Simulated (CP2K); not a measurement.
**CH6AlNO (SMILES [CH3][Al]([NH2])[OH]): AM1**

Aim: the vertical ionisation energy of CH6AlNO at AM1, from 2 runs. 

The results are computed with CP2K 2026.2.

3 further runs of the same task are left out: 2 that didn't finish, 1 set aside as unsound or not needed. Runs told in other sessions of the task aren't counted.

## Step 1: Starting point

CH6AlNO has 10 atoms, charge 0, and is taken as a singlet. As SMILES, `[CH3][Al]([NH2])[OH]`. Geometry: relaxed at PBE0-D4/def2-TZVP. This is one conformer, not always the lowest.

Bond lengths: C1–Al2 1.941 Å, Al2–N3 1.771 Å, Al2–O4 1.701 Å, C1–H5 1.094 Å, C1–H6 1.094 Å, C1–H7 1.093 Å, N3–H8 1.007 Å, N3–H9 1.006 Å, O4–H10 0.955 Å. Some angles: C1–Al2–N3 121.8°, C1–Al2–O4 118.1°, N3–Al2–O4 120.1°, Al2–C1–H5 111.0°, Al2–C1–H6 110.9°, Al2–C1–H7 112.4°, Al2–N3–H8 123.8°, Al2–N3–H9 126.3°, Al2–O4–H10 124.7°, H5–C1–H6 106.7°.

## Step 2: A single-point energy at AM1

Input file molecule.inp:

```
&global
  project molecule
  run_type ENERGY
  print_level MEDIUM
&end global

&force_eval
  method Quickstep
  &dft
    &qs
      method AM1
      eps_default 1.0E-10
      &se
        &coulomb
          cutoff [angstrom] 50
          rc_range [angstrom] 0
        &end coulomb
        &exchange
          cutoff [angstrom] 50
          rc_range [angstrom] 0
        &end exchange
      &end se
    &end qs
    ! isolated system
    &poisson
      periodic NONE
      poisson_solver ANALYTIC
    &end poisson
    &scf
      scf_guess ATOMIC
      eps_scf 1.0E-07
      max_scf 40
      &ot
        minimizer DIIS
        preconditioner FULL_SINGLE_INVERSE
      &end ot
      &outer_scf
        eps_scf 1.0E-07
        max_scf 5
      &end outer_scf
    &end scf
    ! extra output
    &print
      &moments
        periodic F
        reference COM
        max_moment 1
      &end moments
      &mo_cubes
        nlumo 5
        nhomo -1
        write_cube F
      &end mo_cubes
      &hirshfeld OFF
      &end hirshfeld
    &end print
  &end dft
  &subsys
    &cell
      abc 14.6 14.2 12.4
      periodic NONE
    &end cell
    &coord
      C     -1.256300     1.059400    -0.079900
      Al     0.360100    -0.011800    -0.153900
      N      0.497500    -1.553400     0.706800
      O      1.665800     0.571500    -1.074400
      H     -1.627800     1.276900    -1.085300
      H     -1.064700     2.023600     0.399900
      H     -2.058000     0.565600     0.474700
      H     -0.239800    -1.950800     1.265800
      H      1.301300    -2.159000     0.719500
      H      2.504900     0.126700    -1.170100
    &end coord
    &topology
      &center_coordinates
      &end center_coordinates
    &end topology
  &end subsys
&end force_eval
```

Run with:

```
OMP_NUM_THREADS=1 cp2k.psmp -i molecule.inp -o molecule.out
```

What it wrote:

```text
CP2K| version string:                                       CP2K version 2026.2
[...]
 GLOBAL| Method name                                                        CP2K
[...]
 GLOBAL| Run type                                                         ENERGY
[...]
                             - Atoms:                                         10
[...]
                             - Spherical basis functions:                     22
[...]
 Number of electrons:                                                         24
[...]
     1 OT DIIS     0.80E-01    0.0     0.39577014       -24.1881254251 -2.42E+01
[...]
    14 OT DIIS     0.80E-01    0.0     0.00000007       -29.0336969580 -7.32E-13
  *** SCF run converged in    14 steps ***
  Core-core repulsion energy [eV]:                           1310.96473977152004
  Core Hamiltonian energy [eV]:                             -1287.10836015025075
  Two-electron integral energy [eV]:                        -1627.80690463841711
  Electronic energy [eV]:                                   -2101.01181246945907
  Total energy [eV]:                                         -790.04707269793914
  Atomic reference energy [eV]:                               786.01894171023594
  Heat of formation [kcal/mol]:                               -92.89091467481310
[...]
 SE_DIPOLE| Moment [Debye]         -0.29912140       1.80380969      -0.96102584
 SE_DIPOLE| Derivative [a.u.]       0.00000000       0.00000000       0.00000000
 *** WARNING in qs_scf_post_se.F:140 :: Printing of MO cube files not ***
 *** implemented for Semi-Empirical method.                           ***
 ENERGY| Total FORCE_EVAL ( QS ) energy [hartree]            -29.033696957958483
[...]
```

Run time: 0.64 s. Hardware: 1 thread of Arm Neoverse V1, shared host.

## Step 3: The doublet cation at the same level

Input file mol.inp:

```
&GLOBAL
   PROJECT_NAME mol
   RUN_TYPE ENERGY
   PRINT_LEVEL MEDIUM
&END GLOBAL

&FORCE_EVAL
   METHOD QS
   &DFT
      CHARGE 1
      MULTIPLICITY 2
      SPIN_POLARIZED T
      &QS
         METHOD AM1
         EPS_DEFAULT 1.0E-10
         &SE
            &COULOMB
               CUTOFF [angstrom] 50
               RC_RANGE [angstrom] 0
            &END COULOMB
            &EXCHANGE
               CUTOFF [angstrom] 50
               RC_RANGE [angstrom] 0
            &END EXCHANGE
         &END SE
      &END QS
      &POISSON
         PERIODIC NONE
         POISSON_SOLVER ANALYTIC
      &END POISSON
      # self-consistent field
      &SCF
         SCF_GUESS ATOMIC
         EPS_SCF 1.0E-07
         MAX_SCF 40
         &OT
            MINIMIZER DIIS
            PRECONDITIONER FULL_SINGLE_INVERSE
         &END OT
         &OUTER_SCF
            EPS_SCF 1.0E-07
            MAX_SCF 5
         &END OUTER_SCF
      &END SCF
      &PRINT
         &MOMENTS
            PERIODIC F
            REFERENCE COM
            MAX_MOMENT 1
         &END MOMENTS
         &MO_CUBES
            NLUMO 5
            NHOMO -1
            WRITE_CUBE F
         &END MO_CUBES
         &HIRSHFELD OFF
         &END HIRSHFELD
      &END PRINT
   &END DFT
   &SUBSYS
      &CELL
         ABC 14.6 14.2 12.4
         PERIODIC NONE
      &END CELL
      &COORD
         C     -1.256300     1.059400    -0.079900
         Al     0.360100    -0.011800    -0.153900
         N      0.497500    -1.553400     0.706800
         O      1.665800     0.571500    -1.074400
         H     -1.627800     1.276900    -1.085300
         H     -1.064700     2.023600     0.399900
         H     -2.058000     0.565600     0.474700
         H     -0.239800    -1.950800     1.265800
         H      1.301300    -2.159000     0.719500
         H      2.504900     0.126700    -1.170100
      &END COORD
      &TOPOLOGY
         &CENTER_COORDINATES
         &END CENTER_COORDINATES
      &END TOPOLOGY
   &END SUBSYS
&END FORCE_EVAL
```

Run with:

```
OMP_NUM_THREADS=1 cp2k.psmp mol.inp > mol.out
```

What it wrote:

```text
CP2K| version string:                                       CP2K version 2026.2
[...]
 GLOBAL| Method name                                                        CP2K
[...]
 GLOBAL| Run type                                                         ENERGY
[...]
                             - Atoms:                                         10
[...]
                             - Spherical basis functions:                     22
[...]
 Number of electrons:                                                         12
[...]
     1 OT DIIS     0.80E-01    0.0     0.20676792       -23.6968038303 -2.37E+01
[...]
     8 OT DIIS     0.80E-01    0.0     0.00000005       -28.7072617946 -3.47E-12
  *** SCF run converged in     8 steps ***
  Core-core repulsion energy [eV]:                           1310.96473977152004
  Core Hamiltonian energy [eV]:                             -1247.80662101409143
  Two-electron integral energy [eV]:                        -1688.64487784046219
  Electronic energy [eV]:                                   -2092.12905993432287
  Total energy [eV]:                                         -781.16432016280260
  Atomic reference energy [eV]:                               786.01894171023594
  Heat of formation [kcal/mol]:                               111.95024127015216
[...]
 SE_DIPOLE| Moment [Debye]         -0.82562309       6.31982829      -3.42859643
 SE_DIPOLE| Derivative [a.u.]       0.00000000       0.00000000       0.00000000
 *** WARNING in qs_scf_post_se.F:140 :: Printing of MO cube files not ***
 *** implemented for Semi-Empirical method.                           ***
 ENERGY| Total FORCE_EVAL ( QS ) energy [hartree]            -28.707261794573864
[...]
```

Run time: 1.6 s. Hardware: 1 thread of Arm Neoverse V1, shared host.

## Step 4: Results

Level: AM1.

| quantity | value |
| --- | --- |
| singlet CH6AlNO: total energy | -29.03370 Eh |
| singlet CH6AlNO: dipole moment | 2.07 D |
| singlet CH6AlNO: heat of formation | -92.9 kcal/mol |
| doublet cation: total energy | -28.70726 Eh |
| doublet cation: heat of formation | 112.0 kcal/mol |
| vertical ionisation energy (to the doublet cation) | 8.883 eV |

What this shows: Removing an electron at fixed nuclei costs 8.88 eV (205 kcal/mol).
